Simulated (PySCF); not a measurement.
# C₄Cl₂N₄Ru (-4): ligand-field states

Wanted: ligand-field states for C₄Cl₂N₄Ru (-4).

Computed with PySCF 2.14.0 and routines of our own; the level stands in each step. Atoms count from 0.

## (1) The starting structure

11 atoms, charge -4, states of the metal's open shell are computed; geometry from: model start, shaken.

## (2) Optimising the geometry at PBE0-D3(BJ)/def2-SVP

The job: settings as JSON, then the geometry in Å.

```
{"job": {"xc": "PBE0", "basis": "def2-SVP", "d3": "d3bj", "grid": 1, "maxiter": 45, "solvent": "water", "kind": "geom"}, "charge": -4, "metal": "Ru", "open_shell": "d6"}
Ru     0.000020     0.004480    -0.004110
Cl    -0.013360    -0.006820     2.315130
Cl     0.000900     0.020100    -2.337380
C      2.010690     0.007350     0.005350
N      3.186580    -0.013960    -0.000440
C     -2.009570    -0.020160    -0.006860
N     -3.213520    -0.019340    -0.027630
C     -0.003530     2.000990     0.004070
N      0.002350     3.182200    -0.037750
C     -0.008080    -2.020730     0.001700
N     -0.022950    -3.192170    -0.014680
```

On the command line:

```
$ OMP_NUM_THREADS=1 python lf_run.py task.json out
```

The driver reads the jobs from task.json and runs them one after another.

Log:

```text
step   0  E = -1386.07107654  max force = 0.052934
step   1  E = -1386.08303503  max force = 0.004447
step   2  E = -1386.08321244  max force = 0.002551
step   3  E = -1386.08330606  max force = 0.001314
step   4  E = -1386.08333123  max force = 0.000211
step   5  E = -1386.08333372  max force = 0.000191
optimisation converged
```

It took 3.5 min on 1 thread of Arm Neoverse V2, shared host; peak memory 1.4 GiB.

Along the way:

```
step  energy from step 0 (eV)  largest force component (eV/Å)
   0                   0.0000                          2.7220
   1                  -0.3254                          0.2287
   2                  -0.3302                          0.1312
   3                  -0.3328                          0.0676
   4                  -0.3335                          0.0109
   5                  -0.3335                          0.0098
```

Distances of close pairs at the start and the end, largest changes first:

```
   bond  before (Å)  after (Å)  change (Å)
Ru0–Cl1       2.319      2.496      +0.176
Ru0–Cl2       2.333      2.496      +0.163
 Ru0–C7       1.997      2.025      +0.029
  C5–N6       1.204      1.178      -0.026
 Ru0–C5       2.010      2.025      +0.015
 Ru0–C3       2.011      2.025      +0.014
 C9–N10       1.172      1.178      +0.007
  C7–N8       1.182      1.178      -0.004
```

The final coordinates are the input of the step that follows.

```
                         at the end point                value
  point group (found at 0.08 Å tolerance)                  D4h
rotational constants (GHz, main isotopes)  0.655, 0.615, 0.615
```

## (3) Ligand-field states: state-averaged CASSCF in water

The job: settings as JSON, then the geometry in Å.

```
{"job": {"kind": "lf", "basis": {"metal": "x2c-TZVPall", "ligand": "x2c-SVPall"}, "nevpt": true, "solvent": "water"}, "charge": -4, "metal": "Ru", "open_shell": "d6"}
Ru     0.000000     0.000000     0.000000
Cl     0.000000    -0.000000     2.495724
Cl    -0.000000     0.000000    -2.495724
C      2.025041    -0.000000    -0.000000
N      3.203428    -0.000000    -0.000000
C     -2.025041     0.000000     0.000000
N     -3.203428     0.000000     0.000000
C      0.000000     2.025041     0.000000
N      0.000000     3.203428     0.000000
C     -0.000000    -2.025041    -0.000000
N     -0.000000    -3.203428    -0.000000
```

Method: state-averaged CASSCF of the metal d shell, SC-NEVPT2 on the averaged canonical orbitals, state-interaction spin-orbit coupling.

Log:

```text
basis functions 211, electrons 134, active (6e, 5o)
stage 1: DIIS on the effective Fock matrix, level shift 0.30
cycle   1  E = -5808.6297121106  dE = -5.809e+03  max|g| = 2.905e+00
cycle   2  E = -5814.0982396209  dE = -5.469e+00  max|g| = 1.857e+00
cycle   3  E = -5815.2243701746  dE = -1.126e+00  max|g| = 1.634e+00
cycle   4  E = -5818.6154835063  dE = -3.391e+00  max|g| = 3.308e-01
cycle   5  E = -5818.8764654431  dE = -2.610e-01  max|g| = 1.500e-01
cycle   6  E = -5818.9439728926  dE = -6.751e-02  max|g| = 7.699e-02
cycle   7  E = -5818.9621156078  dE = -1.814e-02  max|g| = 4.142e-02
cycle   8  E = -5818.9663850021  dE = -4.269e-03  max|g| = 1.383e-02
cycle   9  E = -5818.9675019994  dE = -1.117e-03  max|g| = 6.673e-03
cycle  10  E = -5818.9677343752  dE = -2.324e-04  max|g| = 2.980e-03
cycle  11  E = -5818.9677839338  dE = -4.956e-05  max|g| = 1.698e-03
cycle  12  E = -5818.9677941613  dE = -1.023e-05  max|g| = 1.050e-03
cycle  13  E = -5818.9677967238  dE = -2.563e-06  max|g| = 5.782e-04
cycle  14  E = -5818.9677977294  dE = -1.006e-06  max|g| = 3.581e-04
cycle  15  E = -5818.9677980219  dE = -2.925e-07  max|g| = 2.196e-04
cycle  16  E = -5818.9677980995  dE = -7.752e-08  max|g| = 1.326e-04
cycle  17  E = -5818.9677981244  dE = -2.499e-08  max|g| = 7.848e-05
cycle  18  E = -5818.9677981332  dE = -8.764e-09  max|g| = 4.523e-05
cycle  19  E = -5818.9677981366  dE = -3.345e-09  max|g| = 2.538e-05
cycle  20  E = -5818.9677981376  dE = -1.043e-09  max|g| = 1.424e-05
cycle  21  E = -5818.9677981379  dE = -3.374e-10  max|g| = 7.959e-06
converged average energy = -5818.9677981379

 mult deg   label        CASSCF/cm-1   NEVPT2/cm-1
   1   1   1A1g                0.0           0.0
   3   2   3Eg             13697.8       18580.8
   1   2   1Eg             20676.2       24909.8
   3   1   3B2g            21440.4       25848.4
   1   1   1B2g            29467.1       32516.7
   3   1   3A2g            34169.5       43026.3
   3   2   3Eg             39269.8       44109.3
   3   1   3A2g            38750.9       45107.8
   1   1   1A2g            43211.1       49031.7
   1   1   1B1g            42714.2       50802.5
   1   2   1Eg             47452.7       50949.4
   1   1   1B2g            43824.4       51258.8
   5   1   5B2g            40386.5       51908.9
   3   2   3Eg             46596.6       54147.6
   1   1   1A1g            49276.4       56440.9
   5   2   5Eg             44568.0       56777.4
   1   2   1Eg             55270.8       61498.8
   3   1   3B2g            55312.3       64854.2
   3   1   3B2g            57368.8       65555.0
   3   1   3A2g            57073.8       66588.3
   3   1   3A1g            57628.3       66924.0
   3   2   3Eg             57719.3       67712.0
   3   2   3Eg             60378.8       70177.3
   3   2   3Eg             61834.9       70761.1
   3   1   3B1g            61305.4       70974.8
   1   1   1B2g            63583.6       71443.6
   1   1   1A2g            65932.6       73704.2
   1   2   1Eg             64944.3       73871.6
   1   1   1A1g            67665.5       73984.6
   1   1   1B1g            70034.5       77878.1
   1   2   1Eg             70251.3       77934.1
   1   1   1A1g            73685.2       78312.1
   5   1   5A1g            65141.2       80962.3
   3   1   3B1g            71893.1       80990.0
   1   1   1B1g            79830.6       87828.7
   3   2   3Eg             77994.7       90966.0
   3   1   3A1g            77706.6       91623.7
   3   2   3Eg             86743.8       94940.5
   3   1   3A1g            82705.3       95665.0
   3   1   3B2g            83001.7       96122.6
   3   1   3B1g            85441.1       96615.2
   1   2   1Eg             85791.5       97343.1
   1   1   1B2g            87359.2       99819.2
   1   1   1B1g            90208.2       99940.2
   3   1   3A2g            92459.7      100459.0
   3   1   3A2g            91624.6      100658.3
   1   1   1A1g            91377.9      101416.9
   5   1   5B1g            85902.1      101648.8
   1   1   1A1g            93486.1      101703.7
   1   2   1Eg             94988.2      102642.8
   1   1   1B2g           100389.4      105215.6
   3   2   3Eg             96296.7      107476.0
   1   1   1A2g            97336.9      107494.8
   1   1   1B1g           102130.9      108385.9
   1   2   1Eg            104484.9      113973.8
   3   1   3B1g           101431.0      114808.7
   1   1   1A1g           106046.9      115711.8
   3   1   3B1g           105051.2      117186.5
   3   1   3A1g           104248.5      117312.4
   3   2   3Eg            105136.7      117521.2

spin-orbit levels / cm-1
      0.00  x1  1A1g 0.99
  18112.79  x1  3Eg 0.99
  18159.96  x1  3Eg 1.00
  18593.80  x2  3Eg 0.99
  19182.16  x1  3Eg 1.00
  19212.31  x1  3Eg 0.99
  24869.41  x2  1Eg 0.86 3B2g 0.13
  26009.24  x1  3B2g 0.99
  26150.11  x2  3B2g 0.86 1Eg 0.13
  32609.57  x1  1B2g 0.99
  43035.85  x1  3A2g 0.80 3Eg 0.17
  43180.32  x2  3A2g 0.98
  43411.72  x1  3Eg 0.68 3A2g 0.19 3A2g 0.12
  43528.69  x1  3Eg 0.97
  43904.31  x2  3Eg 0.81 3A2g 0.17
  44655.39  x1  3Eg 0.99
  44683.91  x1  3Eg 1.00
  45337.35  x2  3A2g 0.82 3Eg 0.17
  45435.08  x1  3A2g 0.85 3Eg 0.14
  49166.84  x1  1A2g 0.97
  50889.25  x1  1B1g 0.98
  51059.89  x2  1Eg 0.98
  51330.70  x1  1B2g 0.97
  52005.89  x1  5B2g 0.98
  52035.05  x2  5B2g 0.98
  52122.62  x1  5B2g 0.98
  52123.71  x1  5B2g 0.98
  53836.11  x1  3Eg 0.96
  53960.63  x1  3Eg 0.99
  54279.08  x2  3Eg 0.99
```

Wall time 39 s (1 thread of Arm Neoverse V2, shared host); peak memory 1.1 GiB.

Warnings kept with the result: an active orbital is not mainly the metal shell.


## (4) Ligand-field states: state-averaged CASSCF (basis x2c-TZVPall) in water

The job, as its differences from that of step 3:

```diff
@@ -1,2 +1,2 @@
-{"job": {"kind": "lf", "basis": {"metal": "x2c-TZVPall", "ligand": "x2c-SVPall"}, "nevpt": true, "solvent": "water"}, "charge": -4, "metal": "Ru", "open_shell": "d6"}
+{"job": {"kind": "lf", "basis": "x2c-TZVPall", "nevpt": true, "solvent": "water"}, "charge": -4, "metal": "Ru", "open_shell": "d6"}
 Ru     0.000000     0.000000     0.000000
```

Level: state-averaged CASSCF of the metal d shell, SC-NEVPT2 on the averaged canonical orbitals, state-interaction spin-orbit coupling.

Log:

```text
basis functions 385, electrons 134, active (6e, 5o)
stage 1: DIIS on the effective Fock matrix, level shift 0.30
cycle   1  E = -5808.8045702233  dE = -5.809e+03  max|g| = 2.843e+00
cycle   2  E = -5814.7392932751  dE = -5.935e+00  max|g| = 2.072e+00
cycle   3  E = -5815.3264689334  dE = -5.872e-01  max|g| = 1.439e+00
cycle   4  E = -5818.8930484568  dE = -3.567e+00  max|g| = 3.112e-01
cycle   5  E = -5819.2217419946  dE = -3.287e-01  max|g| = 2.003e-01
cycle   6  E = -5819.2972166022  dE = -7.547e-02  max|g| = 1.636e-01
cycle   7  E = -5819.3269901175  dE = -2.977e-02  max|g| = 9.945e-02
cycle   8  E = -5819.3433714572  dE = -1.638e-02  max|g| = 1.433e-01
cycle   9  E = -5819.3463946869  dE = -3.023e-03  max|g| = 1.536e-01
cycle  10  E = -5819.3604503916  dE = -1.406e-02  max|g| = 1.997e-01
cycle  11  E = -5819.3506711099  dE =  9.779e-03  max|g| = 1.676e-01
cycle  12  E = -5819.3684947448  dE = -1.782e-02  max|g| = 2.240e-01
cycle  13  E = -5819.3527621263  dE =  1.573e-02  max|g| = 1.775e-01
cycle  14  E = -5819.3719844843  dE = -1.922e-02  max|g| = 2.317e-01
cycle  15  E = -5819.4023853843  dE = -3.040e-02  max|g| = 1.635e-01
stage 2: quasi-Newton rotations from the point of smallest gradient
cycle  17  E = -5819.4061484652  dE = -7.916e-02  max|g| = 3.288e-01
cycle  18  E = -5819.5254173254  dE = -1.193e-01  max|g| = 4.313e-01
cycle  20  E = -5819.6494470463  dE = -1.240e-01  max|g| = 3.562e-01
cycle  21  E = -5819.7437155409  dE = -9.427e-02  max|g| = 1.796e-01
cycle  23  E = -5819.7733449130  dE = -2.963e-02  max|g| = 4.703e-02
cycle  24  E = -5819.7756582584  dE = -2.313e-03  max|g| = 1.881e-02
cycle  25  E = -5819.7760956064  dE = -4.373e-04  max|g| = 6.688e-03
cycle  26  E = -5819.7762488090  dE = -1.532e-04  max|g| = 1.684e-03
cycle  27  E = -5819.7762546253  dE = -5.816e-06  max|g| = 7.465e-04
cycle  28  E = -5819.7762561503  dE = -1.525e-06  max|g| = 2.270e-04
cycle  29  E = -5819.7762562593  dE = -1.091e-07  max|g| = 5.710e-05
cycle  30  E = -5819.7762562709  dE = -1.158e-08  max|g| = 3.134e-05
cycle  31  E = -5819.7762562749  dE = -3.997e-09  max|g| = 1.119e-05
cycle  32  E = -5819.7762562756  dE = -6.476e-10  max|g| = 4.505e-06
converged average energy = -5819.7762562756

 mult deg   label        CASSCF/cm-1   NEVPT2/cm-1
   1   1   1A1g                0.0           0.0
   3   2   3Eg             12909.9       17810.7
   1   2   1Eg             19873.1       23992.0
   3   1   3B2g            20252.1       24710.7
   1   1   1B2g            28196.4       31202.9
   3   1   3A2g            32562.7       41253.5
   3   2   3Eg             39000.1       43648.5
   3   1   3A2g            38110.5       44541.1
   1   1   1A2g            42603.5       48436.1
   1   1   1B1g            41166.6       48973.3
   1   1   1B2g            42195.8       49277.1
   1   2   1Eg             47173.5       50452.5
   5   1   5B2g            39416.0       50966.6
   3   2   3Eg             44639.0       51923.2
   1   1   1A1g            47715.7       54529.9
   5   2   5Eg             43193.1       55585.5
   1   2   1Eg             53276.0       59061.4
   3   1   3B2g            54294.0       63639.0
   3   1   3B2g            56380.5       64351.8
   3   1   3A2g            56041.3       65340.4
   3   1   3A1g            56690.0       65709.9
   3   2   3Eg             56321.6       66325.9
   3   2   3Eg             58964.6       68659.9
   3   2   3Eg             60373.0       69242.7
   3   1   3B1g            59983.9       69605.0
   1   1   1B2g            62592.4       70140.2
   1   1   1A2g            64820.4       72274.7
   1   2   1Eg             63581.2       72309.3
   1   1   1A1g            66509.6       72347.5
   1   1   1A1g            71421.5       75602.4
   1   2   1Eg             68747.0       76262.5
   1   1   1B1g            68681.5       76330.9
   5   1   5A1g            62901.6       78772.6
   3   1   3B1g            70298.6       79381.8
   1   1   1B1g            78085.0       86127.3
   3   2   3Eg             76134.5       88829.8
   3   1   3A1g            75538.9       89344.0
   3   1   3A1g            80461.6       93186.5
   3   1   3B2g            80835.5       93732.2
   3   2   3Eg             85846.1       93783.5
   3   1   3B1g            83319.0       93982.9
   1   2   1Eg             83983.4       95161.1
   3   1   3A2g            91652.9       96454.5
   1   1   1B1g            88230.0       97253.8
   1   1   1B2g            85242.9       97418.2
   1   1   1A1g            91562.0       99358.4
   1   1   1A1g            89858.5       99781.8
   5   1   5B1g            84376.2      100165.5
   3   1   3A2g            89868.8      101059.0
   1   2   1Eg             94033.6      101359.9
   1   1   1B2g            99835.7      103894.3
   3   2   3Eg             93847.5      104614.0
   1   1   1A2g            95234.8      104942.9
   1   1   1B1g           101364.8      107309.1
   1   2   1Eg            101984.6      111032.0
   3   1   3B1g            99797.3      112986.1
   1   1   1A1g           104800.8      114472.0
   3   1   3B1g           103439.3      115281.3
   3   1   3A1g           102638.4      115436.3
   3   2   3Eg            103346.6      115703.9

spin-orbit levels / cm-1
      0.00  x1  1A1g 0.99
  17339.82  x1  3Eg 0.99
  17390.37  x1  3Eg 1.00
  17821.95  x2  3Eg 0.98
  18416.54  x1  3Eg 1.00
  18447.39  x1  3Eg 0.99
  23922.50  x2  1Eg 0.81 3B2g 0.17
  24878.34  x1  3B2g 0.99
  25050.70  x2  3B2g 0.82 1Eg 0.18
  31297.80  x1  1B2g 0.99
  41323.18  x1  3A2g 0.98
  41418.53  x2  3A2g 0.99
  42872.73  x1  3Eg 0.82 3A2g 0.15
  43063.40  x1  3Eg 0.96
  43415.80  x2  3Eg 0.79 3A2g 0.19
  44193.82  x1  3Eg 0.99
  44224.62  x1  3Eg 1.00
  44791.28  x2  3A2g 0.79 3Eg 0.19
  44885.88  x1  3A2g 0.83 3Eg 0.15
  48565.88  x1  1A2g 0.97
  49056.36  x1  1B1g 0.97
  49346.87  x1  1B2g 0.97
  50562.77  x2  1Eg 0.98
  51065.43  x1  5B2g 0.98
  51096.14  x2  5B2g 0.97
  51185.10  x1  5B2g 0.97
  51187.81  x1  5B2g 0.97
  51625.55  x1  3Eg 0.96
  51747.28  x1  3Eg 0.98
  52061.24  x2  3Eg 0.99
```

Run time: 2.8 min. Hardware: 1 thread of Arm Neoverse V2, shared host; peak memory 1.2 GiB.

Warnings kept with the result: an active orbital is not mainly the metal shell.

An active orbital is only 71 % metal, under the run's own bar for a metal shell, so levels, ζ, ground spin and magnetism of this run may not be those of the metal's shell and are not read here.

(Part 1 of 2 ends here.)
